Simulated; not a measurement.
# CO2 (CO2-I): the structure under pressure, part 3 of 4

The task, for CO2 (CO2-I): follow the structure under pressure.

DFT PBE, scalar-relativistic, plane waves, PAW. The steps go on from the part before.

### Step 4. Cell and atoms relaxed at 20 GPa

It takes the final geometry of step 3.

The input, input.yaml:

```yaml
crystal:
  lattice:
    - [5.0556523835, 0.0, 0.0]
    - [0.0, 5.0556523835, 0.0]
    - [0.0, 0.0, 5.0556523835]
  atoms:
    - { symbol: C, position: [0.0, 0.0, 0.0] }
    - { symbol: C, position: [0.5, 0.0, 0.5] }
    - { symbol: C, position: [0.5, 0.5, 0.0] }
    - { symbol: C, position: [0.0, 0.5, 0.5] }
    - { symbol: O, position: [0.1328425511, 0.1328425511, 0.1328425511] }
    - { symbol: O, position: [0.8671574489, 0.8671574489, 0.8671574489] }
    - { symbol: O, position: [0.3671574489, 0.8671574489, 0.6328425511] }
    - { symbol: O, position: [0.6328425511, 0.1328425511, 0.3671574489] }
    - { symbol: O, position: [0.6328425511, 0.3671574489, 0.8671574489] }
    - { symbol: O, position: [0.3671574489, 0.6328425511, 0.1328425511] }
    - { symbol: O, position: [0.8671574489, 0.6328425511, 0.3671574489] }
    - { symbol: O, position: [0.1328425511, 0.3671574489, 0.6328425511] }
scf:
  occupations: { method: fixed }
output:
  forces: true
  stress: true
  eigenvalues: true
hamiltonian:
  xc: pbe
basis:
  ecutwfc: 600
kpoints:
  mp_grid: { grid: [4, 4, 4] }
relax:
  f_tol: 0.003
  max_steps: 60
  cell: { stress_tol: 0.03, p_target: 20 }
```

Command:

```sh
> dft run input.yaml --threads 3 --pin off --max-ram 8192MiB --backend cpu --events-out ev --progress --plain --runs-dir out
```

The program printed:

```text
Warning: RAYON_NUM_THREADS=3 ignored (pool sized by the plan → 3); use --threads N
Engine: dft, aarch64-unknown-linux-gnu
Pseudopotentials: kind: paw
Pseudopotential: C, paw, valence charge 4, recommended cutoff 420 eV (normal), C.paw
Pseudopotential: O, paw, valence charge 6, recommended cutoff 420 eV (normal), O.paw
Functional definition: PBE
  parameter kappa = 0.804
  parameter beta = 0.06672455060314922
  exchange = pbe_x(kappa = kappa, mu = beta*pi^2/3)
  correlation = pbe_c(beta = beta)
Crystal: 12 atoms, lattice volume = 129.221 Å³
Basis set: ecut = 600 eV, 4337 PW (Γ), exchange–correlation on 90×90×90 points (8 copies of the dense FFT grid, shifted against one another)
Bands: 44, of which v1, the nominal top of the filled ones, is band 32 counted from 1 (31 counted from 0)
Symmetry: 24 space group operations
Space group: Pa-3 (ITA 205), of the structure as read, at distance tolerance 5.1e-5 Å
k-points: 11 of 64
Non-local potential: C, projectors of the file, l = 0: 2, l = 1: 2, l = 2: 1
Non-local potential: O, projectors of the file, l = 0: 2, l = 1: 2, l = 2: 1
PAW form: soft (Blöchl's): semilocal exchange-correlation on the pseudo side does not see the compensation charge
PAW one-centre angular grid: C, 110 points (default); XC on 64 Gauss nodes
PAW one-centre angular grid: O, 110 points (default); XC on 64 Gauss nodes
Initial density: superposition of atomic densities (neutral atoms: chi_scale 0, normalization atom), corrected by the library's trained network
Initial wavefunctions: pseudopotential atomic-orbital guess
Functional: x = pbe(κ = 0.804, μ = 0.2195149727645171), c = pbe(β = 0.06672455060314922)
SCF iter   1: F=—  HF=-5538.356571 eV  |F-HF|=—  |Δ(HF+E_count)|=         —  Δρ=7.78e-3  dr2=5.16e-2  ethr=1.77e-3  ⟨swp⟩=4.6  Hψ=1777  notcnv=0  defer=94
preconditioner: auto → Resta (q_TF=auto, 2.427 Å⁻¹)  ε∞=3.5  [insulator: Δε(μ)=7.269 eV  Ē_g=16.521 eV  n_scr=26 (ndim 8)  ℏωp=26.1 eV  f_vac=0.052  ε∞_Penn≈3.5]
SCF iter   2: F=—  HF=-5538.349503 eV  |F-HF|=—  |Δ(HF+E_count)|=   7.07e-3  Δρ=2.57e-3  dr2=2.47e-3  ethr=8.06e-5  ⟨swp⟩=2.0  Hψ=909  notcnv=0  defer=102
SCF iter   3: F=—  HF=-5538.350793 eV  |F-HF|=—  |Δ(HF+E_count)|=   1.29e-3  Δρ=1.21e-3  dr2=5.19e-4  ethr=3.87e-6  ⟨swp⟩=2.1  Hψ=801  notcnv=0  defer=102
SCF iter   4: F=—  HF=-5538.351607 eV  |F-HF|=—  |Δ(HF+E_count)|=   8.14e-4  Δρ=4.13e-4  dr2=7.34e-5  ethr=8.11e-7  ⟨swp⟩=2.8  Hψ=774  notcnv=0  defer=102
SCF iter   5: F=—  HF=-5538.351656 eV  |F-HF|=—  |Δ(HF+E_count)|=   4.89e-5  Δρ=5.55e-5  dr2=2.42e-6  ethr=1.15e-7  ⟨swp⟩=2.3  Hψ=729  notcnv=0  defer=44
SCF iter   6: F=-5538.351662 eV  HF=-5538.351661 eV  |F-HF|=8.48e-8  |Δ(HF+E_count)|=   5.31e-6  Δρ=5.27e-6  dr2=3.49e-8  ethr=1.56e-10  ⟨swp⟩=10.8  Hψ=2760  notcnv=0
SCF 1 converged in 6 iterations: F = -5538.351662 eV  dr2 = 3.49e-8
relax step   1: F+E_penalty+E_count = -5538.35166150 eV  Δ(F+E_penalty+E_count) = +0.000e0 eV  max|allowed force component| = 1.457e-3 eV/Å  Δτ_max = 0.0000 Å  P = +9.990 GPa  Ω = 129.221 Å³  (6 SCF iters, dr2 threshold 1.00e-7 eV, accepted)
Crystal: 12 atoms, lattice volume = 111.201 Å³
Basis set: ecut = 600 eV, 3743 PW (Γ), exchange–correlation on 90×90×90 points (8 copies of the dense FFT grid, shifted against one another)
Initial density: handed on by an earlier stage of this run
Initial wavefunctions: those handed on with the density
iter 1 solved again at ethr=4.73e-4 eV; its pass at ethr=3.10e-3 eV (dr2=3.03e-1 eV) is discarded
SCF iter   1: F=—  HF=-5536.772264 eV  |F-HF|=—  |Δ(HF+E_count)|=         —  Δρ=2.01e-2  dr2=2.95e-1  ethr=4.73e-4  ⟨swp⟩=1.6  Hψ=2054  notcnv=0  defer=64
preconditioner: auto → Resta (q_TF=auto, 2.488 Å⁻¹)  ε∞=3.7  [insulator: Δε(μ)=7.172 eV  Ē_g=17.020 eV  n_scr=26 (ndim 8)  ℏωp=28.2 eV  f_vac=0.018  ε∞_Penn≈3.7]
SCF iter   2: F=—  HF=-5536.694933 eV  |F-HF|=—  |Δ(HF+E_count)|=   7.73e-2  Δρ=9.65e-3  dr2=4.72e-2  ethr=4.61e-4  ⟨swp⟩=2.0  Hψ=731  notcnv=0  defer=102
SCF iter   3: F=—  HF=-5536.687023 eV  |F-HF|=—  |Δ(HF+E_count)|=   7.91e-3  Δρ=3.45e-3  dr2=8.71e-3  ethr=7.38e-5  ⟨swp⟩=2.7  Hψ=749  notcnv=0  defer=103
SCF iter   4: F=—  HF=-5536.686930 eV  |F-HF|=—  |Δ(HF+E_count)|=   9.30e-5  Δρ=7.16e-4  dr2=2.78e-4  ethr=1.36e-5  ⟨swp⟩=2.1  Hψ=750  notcnv=0  defer=103
SCF iter   5: F=—  HF=-5536.687265 eV  |F-HF|=—  |Δ(HF+E_count)|=   3.35e-4  Δρ=1.23e-4  dr2=9.54e-6  ethr=4.34e-7  ⟨swp⟩=2.0  Hψ=760  notcnv=0  defer=99
SCF iter   6: F=-5536.687286 eV  HF=-5536.687286 eV  |F-HF|=4.18e-7  |Δ(HF+E_count)|=   2.07e-5  Δρ=2.37e-5  dr2=3.73e-7  ethr=1.87e-9  ⟨swp⟩=11.2  Hψ=2626  notcnv=0
SCF 2 converged in 6 iterations: F = -5536.687286 eV  dr2 = 3.73e-7
relax step   2: F+E_penalty+E_count = -5536.68728623 eV  Δ(F+E_penalty+E_count) = +1.664e0 eV  max|allowed force component| = 5.315e-2 eV/Å  Δτ_max = 0.0541 Å  P = +21.549 GPa  Ω = 111.201 Å³  energy of the carried Pulay correction = +5.645e-3 eV  (6 SCF iters, dr2 threshold 1.20e-6 eV, accepted)
Crystal: 12 atoms, lattice volume = 112.873 Å³
Basis set: ecut = 600 eV, 3791 PW (Γ), exchange–correlation on 90×90×90 points (8 copies of the dense FFT grid, shifted against one another)
iter 1 solved again at ethr=7.58e-6 eV; its pass at ethr=3.10e-3 eV (dr2=4.85e-3 eV) is discarded
SCF iter   1: F=—  HF=-5536.901645 eV  |F-HF|=—  |Δ(HF+E_count)|=         —  Δρ=2.30e-3  dr2=4.38e-3  ethr=7.58e-6  ⟨swp⟩=2.4  Hψ=1876  notcnv=0  defer=82
preconditioner: auto → Resta (q_TF=auto, 2.482 Å⁻¹)  ε∞=3.7  [insulator: Δε(μ)=7.099 eV  Ē_g=16.887 eV  n_scr=26 (ndim 8)  ℏωp=28.0 eV  f_vac=0.028  ε∞_Penn≈3.7]
SCF iter   2: F=—  HF=-5536.900436 eV  |F-HF|=—  |Δ(HF+E_count)|=   1.21e-3  Δρ=1.05e-3  dr2=7.00e-4  ethr=6.85e-6  ⟨swp⟩=2.0  Hψ=753  notcnv=0  defer=103
SCF iter   3: F=—  HF=-5536.900234 eV  |F-HF|=—  |Δ(HF+E_count)|=   2.02e-4  Δρ=3.79e-4  dr2=1.22e-4  ethr=1.09e-6  ⟨swp⟩=2.7  Hψ=770  notcnv=0  defer=57
SCF iter   4: F=—  HF=-5536.900231 eV  |F-HF|=—  |Δ(HF+E_count)|=   2.73e-6  Δρ=9.41e-5  dr2=5.06e-6  ethr=1.91e-7  ⟨swp⟩=2.8  Hψ=858  notcnv=0  defer=105
SCF iter   5: F=-5536.900238 eV  HF=-5536.900237 eV  |F-HF|=2.86e-7  |Δ(HF+E_count)|=   6.58e-6  Δρ=1.43e-5  dr2=1.34e-7  ethr=1.87e-9  ⟨swp⟩=9.8  Hψ=2322  notcnv=0
SCF 3 converged in 5 iterations: F = -5536.900238 eV  dr2 = 1.34e-7
relax step   3: F+E_penalty+E_count = -5536.90023765 eV  Δ(F+E_penalty+E_count) = -2.130e-1 eV  max|allowed force component| = 4.519e-3 eV/Å  Δτ_max = 0.0047 Å  P = +19.754 GPa  Ω = 112.873 Å³  energy of the carried Pulay correction = +5.076e-3 eV  (5 SCF iters, dr2 threshold 1.20e-6 eV, accepted)
Crystal: 12 atoms, lattice volume = 112.556 Å³
iter 1 solved again at ethr=2.67e-7 eV; its pass at ethr=3.10e-3 eV (dr2=1.71e-4 eV) is discarded
SCF iter   1: F=—  HF=-5536.861160 eV  |F-HF|=—  |Δ(HF+E_count)|=         —  Δρ=4.07e-4  dr2=1.23e-4  ethr=2.67e-7  ⟨swp⟩=2.7  Hψ=1728  notcnv=0  defer=44
preconditioner: auto → Resta (q_TF=auto, 2.483 Å⁻¹)  ε∞=3.7  [insulator: Δε(μ)=7.103 eV  Ē_g=16.903 eV  n_scr=26 (ndim 8)  ℏωp=28.0 eV  f_vac=0.027  ε∞_Penn≈3.7]
SCF iter   2: F=—  HF=-5536.861054 eV  |F-HF|=—  |Δ(HF+E_count)|=   1.06e-4  Δρ=1.93e-4  dr2=1.87e-5  ethr=1.93e-7  ⟨swp⟩=2.9  Hψ=902  notcnv=0  defer=44
SCF iter   3: F=—  HF=-5536.861051 eV  |F-HF|=—  |Δ(HF+E_count)|=   3.38e-6  Δρ=7.35e-5  dr2=3.83e-6  ethr=2.92e-8  ⟨swp⟩=2.0  Hψ=692  notcnv=0  defer=44
SCF iter   4: F=-5536.861051 eV  HF=-5536.861051 eV  |F-HF|=1.25e-7  |Δ(HF+E_count)|=   2.05e-7  Δρ=1.34e-5  dr2=9.39e-8  ethr=2.36e-10  ⟨swp⟩=7.5  Hψ=2654  notcnv=0
SCF 4 converged in 4 iterations: F = -5536.861051 eV  dr2 = 9.39e-8
relax step   4: F+E_penalty+E_count = -5536.86105095 eV  Δ(F+E_penalty+E_count) = +3.919e-2 eV  max|allowed force component| = 4.045e-3 eV/Å  Δτ_max = 0.0010 Å  P = +20.019 GPa  Ω = 112.556 Å³  energy of the carried Pulay correction = +5.183e-3 eV  (4 SCF iters, dr2 threshold 1.51e-7 eV, accepted)
Crystal: 12 atoms, lattice volume = 112.545 Å³
iter 1 solved again at ethr=1.22e-9 eV; its pass at ethr=3.10e-3 eV (dr2=7.78e-7 eV) is discarded
SCF iter   1: F=—  HF=-5536.859786 eV  |F-HF|=—  |Δ(HF+E_count)|=         —  Δρ=2.87e-5  dr2=4.78e-7  ethr=1.22e-9  ⟨swp⟩=2.8  Hψ=1910  notcnv=0
preconditioner: auto → Resta (q_TF=auto, 2.483 Å⁻¹)  ε∞=3.7  [insulator: Δε(μ)=7.101 eV  Ē_g=16.901 eV  n_scr=26 (ndim 8)  ℏωp=28.0 eV  f_vac=0.027  ε∞_Penn≈3.7]
SCF iter   2: F=—  HF=-5536.859786 eV  |F-HF|=—  |Δ(HF+E_count)|=   4.59e-9  Δρ=1.48e-5  dr2=9.83e-8  ethr=7.47e-10  ⟨swp⟩=2.4  Hψ=676  notcnv=0
SCF iter   3: F=—  HF=-5536.859786 eV  |F-HF|=—  |Δ(HF+E_count)|=   6.36e-8  Δρ=3.66e-6  dr2=1.46e-8  ethr=1.54e-10  ⟨swp⟩=2.1  Hψ=753  notcnv=0
SCF iter   4: F=—  HF=-5536.859786 eV  |F-HF|=—  |Δ(HF+E_count)|=   5.08e-9  Δρ=1.49e-6  dr2=2.18e-9  ethr=2.28e-11  ⟨swp⟩=2.5  Hψ=894  notcnv=0
SCF iter   5: F=-5536.859786 eV  HF=-5536.859786 eV  |F-HF|=1.88e-10  |Δ(HF+E_count)|=   2.64e-9  Δρ=3.03e-7  dr2=9.12e-11  ethr=1.60e-12  ⟨swp⟩=6.1  Hψ=2001  notcnv=0
SCF 5 converged in 5 iterations: F = -5536.859786 eV  dr2 = 9.12e-11
relax step   5: F+E_penalty+E_count = -5536.85978644 eV  Δ(F+E_penalty+E_count) = +1.265e-3 eV  max|allowed force component| = 1.127e-3 eV/Å  Δτ_max = 0.0001 Å  P = +20.007 GPa  Ω = 112.545 Å³  energy of the carried Pulay correction = +5.187e-3 eV  (5 SCF iters, dr2 threshold 1.02e-9 eV, accepted)
Basis set: ecut = 600 eV, 3743 PW (Γ), exchange–correlation on 80×80×80 points (8 copies of the dense FFT grid, shifted against one another)
Initial wavefunctions: pseudopotential atomic-orbital guess (no wavefunctions were taken with the density)
iter 1 solved again at ethr=1.12e-7 eV; its pass at ethr=3.10e-3 eV (dr2=7.18e-5 eV) is discarded
SCF iter   1: F=—  HF=-5536.855931 eV  |F-HF|=—  |Δ(HF+E_count)|=         —  Δρ=2.22e-4  dr2=4.07e-6  ethr=1.12e-7  ⟨swp⟩=3.3  Hψ=3046  notcnv=0  defer=104
preconditioner: auto → Resta (q_TF=auto, 2.483 Å⁻¹)  ε∞=3.7  [insulator: Δε(μ)=7.101 eV  Ē_g=16.907 eV  n_scr=26 (ndim 8)  ℏωp=28.0 eV  f_vac=0.026  ε∞_Penn≈3.7]
SCF iter   2: F=—  HF=-5536.855528 eV  |F-HF|=—  |Δ(HF+E_count)|=   4.03e-4  Δρ=1.17e-4  dr2=1.14e-6  ethr=6.36e-9  ⟨swp⟩=2.7  Hψ=826  notcnv=0  defer=73
SCF iter   3: F=—  HF=-5536.855534 eV  |F-HF|=—  |Δ(HF+E_count)|=   6.04e-6  Δρ=9.74e-6  dr2=7.50e-8  ethr=1.79e-9  ⟨swp⟩=2.0  Hψ=787  notcnv=0  defer=76
SCF iter   4: F=—  HF=-5536.855534 eV  |F-HF|=—  |Δ(HF+E_count)|=   1.68e-8  Δρ=1.63e-6  dr2=7.44e-10  ethr=1.17e-10  ⟨swp⟩=2.0  Hψ=773  notcnv=0  defer=75
SCF iter   5: F=-5536.855534 eV  HF=-5536.855534 eV  |F-HF|=3.91e-11  |Δ(HF+E_count)|=  5.73e-10  Δρ=2.79e-7  dr2=1.93e-11  ethr=1.00e-12  ⟨swp⟩=11.7  Hψ=2644  notcnv=0
SCF 6 converged in 5 iterations: F = -5536.855534 eV  dr2 = 1.93e-11
relax step   6: F+E_penalty+E_count = -5536.85553399 eV  Δ(F+E_penalty+E_count) = +4.252e-3 eV  max|allowed force component| = 2.596e-3 eV/Å  Δτ_max = 0.0000 Å  P = +19.998 GPa  Ω = 112.545 Å³  stress off target by 2.48e-3 GPa  SCF on the basis re-selected at this cell (its energy is not comparable with the rows above)  (5 SCF iters)
basis re-selected at this cell: Δ(F+E_penalty+E_count) = +4.252e-3 eV, ΔP = -0.010 GPa vs the last step (what re-selecting the basis moved, of the pressure what is left beyond the Pulay correction that the steps carried, after the strain that the cell walked since its last selection, with what the two solves' SCF thresholds leave and, on support functions, any second-order correction that the steps lacked; it is no measure of the basis error at this ecutwfc). The dense FFT grid was sized anew with the basis: this SCF ran on 40×40×40 points, the steps before it on 45×45×45, so part of this shift can come from that change (see relax.cell in the input reference). This SCF's stress stands 2.48e-3 GPa from its target on what of the cell is left free (relax.cell.stress_tol is 3.00e-2 GPa) and its largest allowed force component is 2.60e-3 eV/Å (relax.f_tol is 3.00e-3 eV/Å): within both
SCF converged after 5 iterations
Free energy (F): -5536.855534 eV
Harris-Foulkes:  -5536.855534 eV  (|F-HF|=3.91e-11)
Internal energy: -5536.855534 eV  (E = F + TS)
E sigma→0 (E₀):  -5536.855534 eV
Fermi energy:    2.249154 eV
--- Per-component energies (eV) ---
  E_band       = -355.281066
  E_kinetic    = 1761.537143
  E_local      = -3680.313399  (includes V_loc(G=0)·N_el)
  E_nonlocal   = 504.377980
  E_hartree    = 1176.978801
  E_xc         = -771.476290
  E_vxc        = -975.967146  (∫ρ·V_xc dr)
  E_paw        = -1666.689705  (= ΣΔE_a)
  E_vpaw       = -318.878225  (= ΣTr[D̂ρ^β])
  E_aug_tail   = 0.004962  (compensation charges beyond the density's cutoff)
  E_ewald      = -2861.275026
  E_smearing   = -0.000000  (= −TS)
  E_closure    = -0.000000  (closes the sum)
  Σ components = -5536.855534   (vs F -5536.855534, Δ=0.00e0)
--- Forces (eV/Å), atoms counted from 1 ---
  atom   1  C     -0.00000000     0.00000000     0.00000000
  atom   2  C     -0.00000000     0.00000000    -0.00000000
  atom   3  C      0.00000000     0.00000000    -0.00000000
  atom   4  C      0.00000000     0.00000000    -0.00000000
  atom   5  O      0.00259561     0.00259561     0.00259561
  atom   6  O     -0.00259561    -0.00259561    -0.00259561
  atom   7  O     -0.00259561    -0.00259561     0.00259561
  atom   8  O      0.00259561     0.00259561    -0.00259561
  atom   9  O      0.00259561    -0.00259561    -0.00259561
  atom  10  O     -0.00259561     0.00259561     0.00259561
  atom  11  O     -0.00259561     0.00259561    -0.00259561
  atom  12  O      0.00259561    -0.00259561     0.00259561
  max |Σ_I F_I| component: 6.51e-18 eV/Å
--- Stress (GPa, compression-positive) ---
       19.997522       0.000000       0.000000
        0.000000      19.997522       0.000000
        0.000000       0.000000      19.997522
  P = ⅓ Tr σ = 19.9975 GPa (199.975 kbar)
--- Band table (eV; the first three rows and the last of 11) ---
  k-point 0: bands = ["-19.4644", "-18.4926", "-18.4926", "-18.4926", "-17.8262", "-17.8262", "-17.8262", "-17.5363", "-4.2067", "-4.2067", "-4.2067", "-3.9480", "-3.9480", "-3.9480", "-3.0739", "-2.5751", "-2.5751", "-2.0898", "-1.8695", "-1.8695", "-1.8695", "-0.6525", "-0.6525", "-0.6525", "0.1768", "0.1768", "0.1768", "1.7101", "1.7101", "1.7101", "2.2492", "2.2492", "9.5902", "9.5902", "9.5902", "9.9496", "10.4041", "10.4041", "11.4645", "11.4645", "11.4645", "14.4648", "14.4648", "14.4648"]
  k-point 1: bands = ["-19.3517", "-18.6872", "-18.4923", "-18.4921", "-17.8021", "-17.7829", "-17.7796", "-17.5781", "-4.4366", "-4.3780", "-4.2164", "-4.2050", "-3.5291", "-3.4946", "-3.1599", "-2.6548", "-2.4183", "-2.1600", "-2.0569", "-1.9881", "-1.7099", "-0.9536", "-0.9395", "-0.8153", "0.4810", "0.5791", "0.7068", "1.6590", "1.6794", "1.8762", "1.9442", "2.2285", "9.4810", "9.7182", "9.7603", "10.0472", "10.3966", "10.6383", "11.0888", "11.2536", "11.3052", "13.6638", "14.7286", "14.7622"]
  k-point 2: bands = ["-19.0524", "-19.0524", "-18.4918", "-18.4918", "-17.7636", "-17.7636", "-17.6798", "-17.6798", "-4.4717", "-4.4717", "-4.3322", "-4.3322", "-3.1618", "-3.1618", "-2.9502", "-2.9502", "-2.5222", "-2.5222", "-1.8745", "-1.8745", "-1.4528", "-1.4528", "-1.0940", "-1.0940", "1.1862", "1.1862", "1.2051", "1.2051", "1.4857", "1.4857", "2.1183", "2.1183", "9.5414", "9.5414", "10.0245", "10.0245", "10.5592", "10.5592", "11.0153", "11.0153", "12.0527", "12.0527", "15.0271", "15.0271"]
  k-point 10: bands = ["-18.7402", "-18.7402", "-18.7402", "-18.7402", "-17.7698", "-17.7698", "-17.7698", "-17.7698", "-4.3046", "-4.3046", "-4.3046", "-4.3046", "-3.7111", "-3.7111", "-3.7111", "-3.7111", "-1.2863", "-1.2863", "-1.2863", "-1.2863", "-1.2783", "-1.2783", "-1.2783", "-1.2783", "1.2787", "1.2787", "1.2787", "1.2787", "1.4365", "1.4365", "1.4365", "1.4365", "9.4259", "9.4259", "9.4259", "9.4259", "11.4050", "11.4050", "11.4050", "11.4050", "13.1455", "13.1455", "13.1455", "13.1455"]
--- Relaxed structure (5 steps of the walk, 5 accepted, 1 SCFs on fresh bases) ---
  F+E_penalty+E_count = -5536.85553399 eV   max|allowed force component| = 2.596e-3 eV/Å   (the final SCF, on the basis selected at the relaxed cell)
  cell:  # Å, volume = 112.5454 Å³
    - [4.828095802031952, 3.903218020624798e-32, 0.0]
    - [3.903218020624798e-32, 4.828095802031953, 0.0]
    - [0.0, 0.0, 4.828095802031952]
  atoms:
    - { symbol: C, position: [-5.040773377318661e-19, -3.3731742963665774e-19, -7.148448839982947e-21] }
    - { symbol: C, position: [0.5, -3.373174296366568e-19, 0.5] }
    - { symbol: C, position: [0.5, 0.5, -7.148448839982845e-21] }
    - { symbol: C, position: [-5.040773377318649e-19, 0.5, 0.5] }
    - { symbol: O, position: [0.1386102578006201, 0.1386102578006201, 0.1386102578006201] }
    - { symbol: O, position: [0.86138974219938, 0.86138974219938, 0.86138974219938] }
    - { symbol: O, position: [0.36138974219937997, 0.86138974219938, 0.6386102578006202] }
    - { symbol: O, position: [0.6386102578006202, 0.1386102578006201, 0.36138974219937997] }
    - { symbol: O, position: [0.6386102578006202, 0.36138974219937997, 0.86138974219938] }
    - { symbol: O, position: [0.36138974219937997, 0.6386102578006202, 0.1386102578006201] }
    - { symbol: O, position: [0.86138974219938, 0.6386102578006202, 0.36138974219937997] }
    - { symbol: O, position: [0.1386102578006201, 0.36138974219937997, 0.6386102578006202] }
```

Wall time 14 s (3 threads of Arm Neoverse V1, shared host); peak memory 0.54 GiB.

Step by step:

| step | E - E(step 1) (eV/cell) | largest force component (eV/Å) | pressure (GPa) | volume (Å³) |
| --- | --- | --- | --- | --- |
| 1 | 0.0000 | 0.0015 | 9.99 | 129.22 |
| 2 | 1.6644 | 0.0532 | 21.55 | 111.20 |
| 3 | 1.4514 | 0.0045 | 19.75 | 112.87 |
| 4 | 1.4906 | 0.0040 | 20.02 | 112.56 |
| 5 | 1.4919 | 0.0011 | 20.01 | 112.55 |
| 6 | 1.4961 | 0.0026 | 20.00 | 112.55 |

Step 1 is the start. Step 6 repeats the geometry before it on a plane-wave basis chosen anew for that cell, so its energy need not be comparable with the rows above.

«Before» is this run's own start.

|  | before | after | change |
| --- | --- | --- | --- |
| a (Å) | 5.056 | 4.828 | -4.5 % |
| b (Å) | 5.056 | 4.828 | -4.5 % |
| c (Å) | 5.056 | 4.828 | -4.5 % |
| volume (Å³/atom) | 10.77 | 9.38 | -12.9 % |
| shortest distance (Å) | 1.163 | 1.159 | -0.4 % |
| space group (0.01 Å) | Pa-3 | Pa-3 | same |

Forces and stress were held to the start's 24 operations: a distortion of lower symmetry was not tested.

(Continued in part 4 of 4.)
